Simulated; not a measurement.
# K2AgSbCl6: the cost of one run

Program: an electronic-structure code. Level of theory: DFT PBE, scalar-relativistic, plane waves, PAW. These are calculated values, not measurements.

2 further runs of the same task are left out: 2 set aside as unsound or not needed.

## 1. The structure to begin with

The structure is cubic, space group Fm-3m (No. 225). Conventional cell: a = 10.708 Å, b = 10.708 Å, c = 10.708 Å, α = 90.00°, β = 90.00°, γ = 90.00°. Around K (site symmetry -43m) lie 12 Cl at 3.79 Å. Ag (site symmetry m-3m) has 6 Cl at 2.69 Å as nearest neighbours. Around Sb (site symmetry m-3m) lie 6 Cl at 2.66 Å. Cl (site symmetry 4mm) has 1 Sb at 2.66 Å and 1 Ag at 2.69 Å and 4 K at 3.79 Å as nearest neighbours.

Structure file:

```
K Ag Sb Cl
1.0
     0.00000    5.35381    5.35381
     5.35381    0.00000    5.35381
     5.35381    5.35381    0.00000
K Ag Sb Cl
2 1 1 6
Cartesian
  8.0307 8.0307 8.0307
  2.6769 2.6769 2.6769
  5.3538 5.3538 5.3538
  0.0000 0.0000 0.0000
  2.6589 5.3538 5.3538
  5.3538 5.3538 2.6589
  8.0488 5.3538 5.3538
  5.3538 2.6589 5.3538
  5.3538 8.0488 5.3538
  5.3538 5.3538 8.0488
```

It goes back to an entry of the Materials Project, which need not be the stable form.

It is the result of an earlier relaxation at this level (volume 30.69 Å³/atom; gap on the mesh: 1.32 eV).

## 2. The reference cell

The reference gives a free energy of -23639.8332 eV, pressure -0.01 GPa, largest force 0.000 eV/Å and gap on the mesh 1.32 eV. It was computed beforehand with the settings of the runs below.

## 3. The scan: freezing in a mode

Mode 4 of the phonon run on this cell, counted from the lowest, is frozen in: each atom moves by x times its row below, so x is the largest displacement.

```
atom      ux      uy      uz
  K1   0.577   0.577   0.577
  K2   0.577   0.577   0.577
 Ag3  -0.018  -0.018  -0.018
 Sb4  -0.061  -0.061  -0.061
 Cl5  -0.069  -0.218  -0.218
 Cl6  -0.218  -0.218  -0.069
 Cl7  -0.069  -0.218  -0.218
 Cl8  -0.218  -0.069  -0.218
 Cl9  -0.218  -0.069  -0.218
Cl10  -0.218  -0.218  -0.069
```

## 4. At x = -0.400 Å

Input file input.yaml:

```yaml
crystal:
  lattice:
    - [0.0, 5.3538125714, 5.3538125714]
    - [5.3538125714, 0.0, 5.3538125714]
    - [5.3538125714, 5.3538125714, 0.0]
  atoms:
    - { symbol: K, position: [0.7284321822, 0.7284321822, 0.7284321822] }
    - { symbol: K, position: [0.2284321822, 0.2284321822, 0.2284321822] }
    - { symbol: Ag, position: [0.5006743329, 0.5006743329, 0.5006743329] }
    - { symbol: Sb, position: [0.0022818696, 0.0022818696, 0.0022818696] }
    - { symbol: Cl, position: [0.7653841094, 0.2508870657, 0.2508870657] }
    - { symbol: Cl, position: [0.2508870657, 0.2508870657, 0.7653841094] }
    - { symbol: Cl, position: [0.2620151044, 0.7542560707, 0.7542560707] }
    - { symbol: Cl, position: [0.2508870657, 0.7653841094, 0.2508870657] }
    - { symbol: Cl, position: [0.7542560707, 0.2620151044, 0.7542560707] }
    - { symbol: Cl, position: [0.7542560707, 0.7542560707, 0.2620151044] }
basis:
  ecutwfc: 420
kpoints:
  mp_grid: { grid: [6, 6, 6] }
hamiltonian:
  xc: pbe
scf:
  occupations: { method: gaussian, width: 0.05 }
output:
  forces: true
  stress: true
  eigenvalues: true
```

Launch:

```sh
> dft run input.yaml --threads 2 --pin off --max-ram 5120MiB --backend cpu --events-out ev --progress --plain --runs-dir out
```

What time and memory should one allow on 2 threads of AMD EPYC 9R45 (Zen 5), shared host?

About 11 s, with a peak of 0.86 GiB.
